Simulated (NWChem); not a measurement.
System: C₂H₂ClF; SMILES C=C(F)Cl

Results from NWChem. Structure relaxed at the PBE0/def2-SVP level. Level r2SCAN/def2-SVP: energy and gradient on several grids; changes count from the extra-fine grid, which is no exact limit either.

**Question.** Which is the coarsest grid (xfine; xcoarse; coarse; medium; fine) from which on the energy stays within 500 μHa and each gradient component within 500 μHa/bohr of xfine?

**Answer.** coarse.
```json
[
 {"grid": "xcoarse", "size of the energy change (μHa)": "4000", "largest change of a gradient component (μHa/bohr)": "5000", "time, medium = 1 (rough)": "about 1"},
 {"grid": "coarse", "size of the energy change (μHa)": "80", "largest change of a gradient component (μHa/bohr)": "200", "time, medium = 1 (rough)": "about 1"},
 {"grid": "medium", "size of the energy change (μHa)": "100", "largest change of a gradient component (μHa/bohr)": "50", "time, medium = 1 (rough)": "about 1"},
 {"grid": "fine", "size of the energy change (μHa)": "< 10", "largest change of a gradient component (μHa/bohr)": "< 30", "time, medium = 1 (rough)": "about 1"},
 {"grid": "xfine", "size of the energy change (μHa)": "< 10", "largest change of a gradient component (μHa/bohr)": "< 30", "time, medium = 1 (rough)": "2"}
]
```
